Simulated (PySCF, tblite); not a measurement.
**C₄H₉BOSi: geometry, infrared bands and NMR shifts**

What infrared bands and NMR shifts should C₄H₉BOSi (`C=CC(=C)BO[SiH3]`) show?

Computed with tblite 0.8.0 and PySCF 2.14.0, with density-fitted response routines of our own, on a single molecule in the gas phase. Atoms are numbered from 0 throughout.

**1. The molecule as given**

16 atoms, charge 0, multiplicity 1; geometry from: force field or distance geometry start.

Bonds of the start (Å): C0–C1 1.33, C1–C2 1.47, C2–C3 1.31, C2–B4 1.57, B4–O5 1.48, O5–Si6 1.74, C0–H7 1.06, C0–H8 1.08, C1–H9 1.10, C3–H10 1.10, C3–H11 1.08, B4–H12 1.20, Si6–H13 1.45, Si6–H14 1.49, Si6–H15 1.46.

**2. Geometry optimisation with GFN2-xTB**

Job settings and geometry (Å):

```
{"job": {"kind": "relax", "xc": "GFN2-xTB", "basis": "xTB"}, "charge": 0, "multiplicity": 1}
C     -2.535000     0.713900    -0.390500
C     -2.017600    -0.346300     0.220200
C     -0.586000    -0.595300    -0.012700
C     -0.054100    -1.635800     0.580100
B      0.256600     0.346400    -0.946500
O      1.621400    -0.168000    -1.175700
Si     2.568600     0.603100     0.061000
H     -1.967400     1.357000    -1.017500
H     -3.585200     0.916200    -0.224900
H     -2.616900    -0.989200     0.876700
H     -0.642000    -2.298000     1.236500
H      0.999900    -1.813200     0.397500
H      0.051800     1.529600    -0.924800
H      3.090100     1.817900    -0.541100
H      1.738000     0.866200     1.267400
H      3.670000    -0.295800     0.385300
```

On the command line:

```bash
$ OMP_NUM_THREADS=1 python probes_run.py task.json out
```

This one command runs all jobs of the session in turn.

Standard output:

```text
step      E/eV     max force
  0    -548.72665    3.408
  1    -549.05491    2.162
  2    -549.24302    1.956
  3    -549.33111    1.036
  4    -549.43214    0.636
  5    -549.46419    0.629
  6    -549.50753    0.592
  7    -549.56602    0.558
  8    -549.60376    0.459
  9    -549.63645    0.458
 10    -549.66771    0.483
 11    -549.71262    0.482
 12    -549.77150    0.644
 13    -549.84262    0.591
 14    -549.90949    0.562
 15    -549.96377    0.588
 16    -550.01019    0.465
 17    -550.04011    0.365
 18    -550.04776    0.440
 19    -550.06987    0.334
 20    -550.08856    0.291
 21    -550.12133    0.291
 22    -550.13723    0.273
 23    -550.14452    0.207
 24    -550.15028    0.147
 25    -550.15382    0.190
 26    -550.15723    0.188
 27    -550.15964    0.164
 28    -550.16185    0.125
 29    -550.16392    0.114
 30    -550.16600    0.131
 31    -550.16788    0.121
 32    -550.16968    0.109
 33    -550.17146    0.108
 34    -550.17300    0.104
 35    -550.17416    0.120
 36    -550.17509    0.097
 37    -550.17592    0.076
 38    -550.17662    0.095
 39    -550.17718    0.056
 40    -550.17761    0.051
 41    -550.17797    0.048
 42    -550.17849    0.078
 43    -550.17916    0.086
 44    -550.17987    0.064
 45    -550.18051    0.072
 46    -550.18115    0.074
 47    -550.18196    0.071
 48    -550.18310    0.081
 49    -550.18442    0.099
 50    -550.18562    0.092
 51    -550.18654    0.061
 52    -550.18726    0.065
 53    -550.18789    0.074
 54    -550.18852    0.070
 55    -550.18927    0.067
 56    -550.19029    0.107
 57    -550.19156    0.111
 58    -550.19281    0.084
 59    -550.19388    0.076
 60    -550.19496    0.086
 61    -550.19635    0.132
 62    -550.19811    0.135
 63    -550.19986    0.092
 64    -550.20124    0.089
 65    -550.20219    0.112
 66    -550.20282    0.085
 67    -550.20339    0.061
 68    -550.20384    0.042
 69    -550.20411    0.060
 70    -550.20453    0.068
 71    -550.20496    0.062
 72    -550.20533    0.037
 73    -550.20559    0.037
 74    -550.20582    0.043
 75    -550.20607    0.043
 76    -550.20632    0.035
 77    -550.20650    0.028
 78    -550.20660    0.025
 79    -550.20668    0.025
 80    -550.20677    0.027
 81    -550.20685    0.017
 82    -550.20690    0.015
 83    -550.20693    0.016
 84    -550.20697    0.023
 85    -550.20703    0.025
 86    -550.20710    0.017
 87    -550.20716    0.016
 88    -550.20720    0.016
 89    -550.20723    0.018
 90    -550.20729    0.020
 91    -550.20736    0.021
 92    -550.20744    0.025
 93    -550.20754    0.027
 94    -550.20766    0.028
 95    -550.20786    0.041
 96    -550.20816    0.051
 97    -550.20849    0.040
 98    -550.20873    0.028
 99    -550.20885    0.031
100    -550.20898    0.032
101    -550.20919    0.040
102    -550.20945    0.041
103    -550.20968    0.031
104    -550.20986    0.029
105    -550.21002    0.039
106    -550.21024    0.049
107    -550.21053    0.041
108    -550.21084    0.029
109    -550.21098    0.030
110    -550.21115    0.030
111    -550.21129    0.023
112    -550.21135    0.021
113    -550.21137    0.010
```

Step by step: (not every step is listed)

```tsv
step	energy from step 0 (eV)	largest force (eV/Å)
0	0.0000	3.4079
1	-0.3283	2.1615
2	-0.5164	1.9559
3	-0.6045	1.0358
4	-0.7055	0.6359
5	-0.7375	0.6291
6	-0.7809	0.5915
7	-0.8394	0.5576
8	-0.8771	0.4589
18	-1.3211	0.4402
28	-1.4352	0.1251
38	-1.4500	0.0949
48	-1.4565	0.0811
58	-1.4662	0.0837
68	-1.4772	0.0423
78	-1.4800	0.0248
88	-1.4805	0.0157
98	-1.4821	0.0282
108	-1.4842	0.0286
109	-1.4843	0.0296
110	-1.4845	0.0301
111	-1.4846	0.0227
112	-1.4847	0.0214
113	-1.4847	0.0102
```

Distances of close pairs at the start and the end, largest changes first:

```tsv
bond	before (Å)	after (Å)	change (Å)
B4–O5	1.476	1.319	-0.158
O5–Si6	1.738	1.613	-0.125
C2–C3	1.310	1.340	+0.029
Si6–H14	1.488	1.465	-0.023
C3–H10	1.102	1.081	-0.022
B4–H12	1.201	1.180	-0.021
C0–H7	1.062	1.076	+0.014
C1–H9	1.097	1.085	-0.012
```

The end geometry stands in the next job.

**3. Infrared spectrum with GFN2-xTB**

Job settings and geometry (Å):

```
{"job": {"kind": "ir", "xc": "GFN2-xTB", "basis": "xTB"}, "charge": 0, "multiplicity": 1}
C     -2.760965     0.706444    -0.366247
C     -2.084883    -0.319097     0.136768
C     -0.645461    -0.526493     0.000781
C     -0.073503    -1.517603     0.697271
B      0.234606     0.343570    -0.984122
O      1.487263     0.641087    -0.699478
Si     2.820489     0.652923     0.208417
H     -2.277728     1.475752    -0.943207
H     -3.822795     0.811101    -0.218432
H     -2.611110    -1.066211     0.721878
H     -0.638030    -2.172957     1.344828
H      0.984488    -1.713343     0.631393
H     -0.184804     0.705644    -2.025984
H      3.396512     1.976720    -0.021923
H      2.527738     0.448605     1.629759
H      3.640585    -0.437197    -0.320662
```

Standard output:

```text
mode    cm-1     km/mol
  1      37.3      0.34
  2      74.8      0.53
  3      88.5      0.02
  4     118.4      0.55
  5     154.0      0.23
  6     235.5      0.44
  7     274.9      1.80
  8     331.9      1.79
  9     464.9      5.50
 10     497.1      1.38
 11     557.1     11.69
 12     606.9     56.18
 13     629.9     94.57
 14     749.7      7.03
 15     754.9     54.96
 16     762.9    175.00
 17     771.3     40.97
 18     793.9    182.05
 19     810.7     49.48
 20     830.7    436.91
 21     889.3     22.01
 22     906.5     22.18
 23     938.1      5.05
 24    1014.3     17.34
 25    1018.7     10.65
 26    1095.0     47.44
 27    1264.0     16.89
 28    1296.1      5.55
 29    1387.7    524.52
 30    1401.7     81.09
 31    1419.2     19.40
 32    1620.4      7.50
 33    1672.7      3.31
 34    2228.3    365.14
 35    2256.4    330.40
 36    2276.0    134.69
 37    2536.3    171.62
 38    3020.0     47.82
 39    3063.9     39.93
 40    3103.6     55.35
 41    3105.3     13.69
 42    3134.6     50.07
```

The strongest bands and the atoms that carry them (share of the mass-weighted mode):

```tsv
cm⁻¹	km/mol	atoms
763	175.0	H15 43 %, H13 32 %
794	182.1	H14 48 %, H15 17 %, H13 15 %
831	436.9	H13 28 %, H14 24 %, H15 19 %, Si6 19 %
1388	524.5	O5 41 %, B4 41 %
2228	365.1	H14 84 %
2256	330.4	H15 74 %, H13 20 %
2276	134.7	H13 72 %, H15 16 %, H14 11 %
2536	171.6	H12 92 %
```

**4. NMR shieldings: PBE0/pcSseg-1**

The job, as its differences from that of step 3:

```diff
@@ -1,2 +1,2 @@
-{"job": {"kind": "ir", "xc": "GFN2-xTB", "basis": "xTB"}, "charge": 0, "multiplicity": 1}
+{"job": {"kind": "nmr", "xc": "PBE0", "basis": "pcSseg-1"}, "charge": 0, "multiplicity": 1}
 C     -2.760965     0.706444    -0.366247
```

Level: GIAO PBE0/pcSseg-1 NMR shielding, non-relativistic, gas phase.

Standard output:

```text
coarse grid: 13720 points
cycle   1  E = -546.8018052018  dE =  7.900e-01  |g| = 7.165e-01  |ddm| = 3.574e+00
cycle   2  E = -546.6699607709  dE =  1.318e-01  |g| = 1.105e+00  |ddm| = 1.375e+00
cycle   3  E = -546.8984196646  dE = -2.285e-01  |g| = 1.206e-01  |ddm| = 9.341e-01
cycle   4  E = -546.9014621690  dE = -3.043e-03  |g| = 3.301e-02  |ddm| = 1.201e-01
cycle   5  E = -546.9017204515  dE = -2.583e-04  |g| = 1.211e-02  |ddm| = 3.824e-02
cycle   6  E = -546.9017576520  dE = -3.720e-05  |g| = 3.383e-03  |ddm| = 1.321e-02
cycle   7  E = -546.9017606304  dE = -2.978e-06  |g| = 6.831e-04  |ddm| = 3.107e-03
final grid: 127528 points
cycle   8  E = -546.9524206501  dE = -3.411e-05  |g| = 9.292e-03  |ddm| = 2.936e-02
cycle   9  E = -546.9524043069  dE =  1.634e-05  |g| = 1.332e-02  |ddm| = 1.642e-02
cycle  10  E = -546.9524391713  dE = -3.486e-05  |g| = 1.614e-03  |ddm| = 9.641e-03
cycle  11  E = -546.9524397340  dE = -5.627e-07  |g| = 1.712e-04  |ddm| = 1.281e-03
cycle  12  E = -546.9524397385  dE = -4.466e-09  |g| = 1.063e-04  |ddm| = 2.057e-04
cycle  13  E = -546.9524397411  dE = -2.641e-09  |g| = 3.092e-05  |ddm| = 1.135e-04
cycle  14  E = -546.9524397414  dE = -2.348e-10  |g| = 6.165e-06  |ddm| = 3.024e-05
converged SCF energy = -546.9524397414

GIAO shielding tensors (ppm)
atom      isotropic    diamagn.    paramagn.     s11        s22        s33       span
  0 C       61.863     255.483    -193.620    -45.011     66.180    164.421    209.432
  1 C       36.722     253.340    -216.618    -76.996     47.141    140.023    217.019
  2 C       29.374     261.852    -232.477    -83.264      5.280    166.107    249.371
  3 C       51.942     256.368    -204.426    -53.779     53.717    155.888    209.667
  4 B       58.009     196.555    -138.546     19.070     51.571    103.387     84.317
  5 O      179.577     395.922    -216.345     26.433    113.717    398.581    372.148
  6 Si     395.626     880.016    -484.389    356.535    369.610    460.734    104.199
  7 H       25.905      33.136      -7.231     23.498     24.807     29.409      5.911
  8 H       26.170      28.190      -2.020     24.126     25.413     28.971      4.845
  9 H       24.959      31.071      -6.111     22.519     23.900     28.458      5.939
 10 H       25.830      32.195      -6.365     23.283     25.722     28.485      5.201
 11 H       26.123      34.302      -8.179     22.799     26.103     29.467      6.668
 12 H       25.946      31.667      -5.721     23.794     26.598     27.448      3.654
 13 H       26.418      28.571      -2.153     22.908     25.121     31.225      8.317
 14 H       26.340      30.525      -4.184     23.128     25.890     30.003      6.874
 15 H       26.425      29.170      -2.746     23.576     24.687     31.011      7.435
```

It took 43 s on 1 thread of Arm Neoverse N1, shared host; peak memory 0.93 GiB.

The references, computed at this level on geometries of the same kind, shield at (ppm): ¹H TMS 31.72, ¹³C TMS 186.9, ²⁹Si TMS 349.2, ¹⁷O H2O 336.1, ¹¹B BF3·OEt2 100.1. Their shielding less the atom's gives the shift. The references are single molecules in the gas phase, so shifts against H2O, NH3, PH3, H3PO4 or CFCl3 are not on the usual liquid scales and can be off by tens of ppm. Atoms listed in one row are averaged.

```tsv
atoms	environment	σ (ppm)	δ (ppm)	δ scaled to CDCl3
C2	fully substituted alkene carbon	29.4	157.6	151.9
C1	alkene CH	36.7	150.2	144.7
C3	terminal =CH2 carbon	51.9	135.0	129.8
C0	terminal =CH2 carbon	61.9	125.1	120.1
H9	hydrogen on an alkene CH	24.96	6.76	6.48
H10	hydrogen on a terminal =CH2 carbon	25.83	5.89	5.66
H7	hydrogen on a terminal =CH2 carbon	25.90	5.81	5.59
H12	hydrogen on a boron bonded to C, O	25.95	5.77	–
H11	hydrogen on a terminal =CH2 carbon	26.12	5.59	5.38
H8	hydrogen on a terminal =CH2 carbon	26.17	5.55	5.34
H13, H14, H15	hydrogen on a silicon bonded to O	26.39	5.32	–
B4	boron bonded to C, O, H	58.0	42.1	–
O5	oxygen bonded to B, Si	179.6	156.5	–
Si6	silicon bonded to O, 3 H	395.6	-46.5	–
```

The scaled column applies a straight-line fit of computed shieldings to shifts measured in CDCl3 (root-mean-square error 0.16 ppm for H, 1.9 ppm for C).

Charges from the same density, by scheme (e):

```tsv
atoms	Mulliken	IAO	Hirshfeld	ESP fit
C0	-0.15	-0.31	-0.10	-0.45
C1	-0.15	-0.13	-0.05	-0.14
C2	-0.40	-0.14	-0.07	0.03
C3	-0.12	-0.28	-0.08	-0.48
B4	0.50	0.27	0.20	0.50
O5	-0.55	-0.60	-0.23	-0.43
Si6	0.66	0.88	0.40	0.58
```

Mayer bond orders: C0–C1 1.93, C1–C2 1.08, C2–C3 1.89, C2–B4 0.89, B4–O5 1.21, O5–Si6 0.90.

**5. What came out**

```
                                                              quantity                                         value
                             strongest single infrared mode (GFN2-xTB)                         1388 cm⁻¹, 525 km/mol
                                          zero-point energy (GFN2-xTB)                                 71.8 kcal/mol
                                ¹³C shifts against TMS (PBE0/pcSseg-1)                157.6, 150.2, 135.0, 125.1 ppm
¹H shifts against TMS (PBE0/pcSseg-1, means over atoms taken as alike)  6.76, 5.89, 5.81, 5.77, 5.59, 5.55, 5.32 ppm
                           ¹¹B shifts against BF3·OEt2 (PBE0/pcSseg-1)                                      42.1 ppm
                                ¹⁷O shifts against H2O (PBE0/pcSseg-1)                                     156.5 ppm
                               ²⁹Si shifts against TMS (PBE0/pcSseg-1)                                     -46.5 ppm
```

In words: The optimisation took 113 steps and gained 1.485 eV; among the close pairs (by a distance rule), B4–O5 changed most, from 1.476 to 1.319 Å. All 42 modes are real, so the xTB geometry is a minimum. The strongest single mode, at 1388 cm⁻¹, moves mainly O5 and B4. GFN2-xTB is a fitted tight-binding method: band positions and strengths are rough. Its intensities can rank the bands wrongly. H9 (hydrogen on an alkene CH) lies farthest downfield among hydrogen, at 6.76 ppm; olefinic region. At PBE0/pcSseg-1: The widest tensor belongs to O5: span 372 ppm, with a paramagnetic part of -216 ppm.
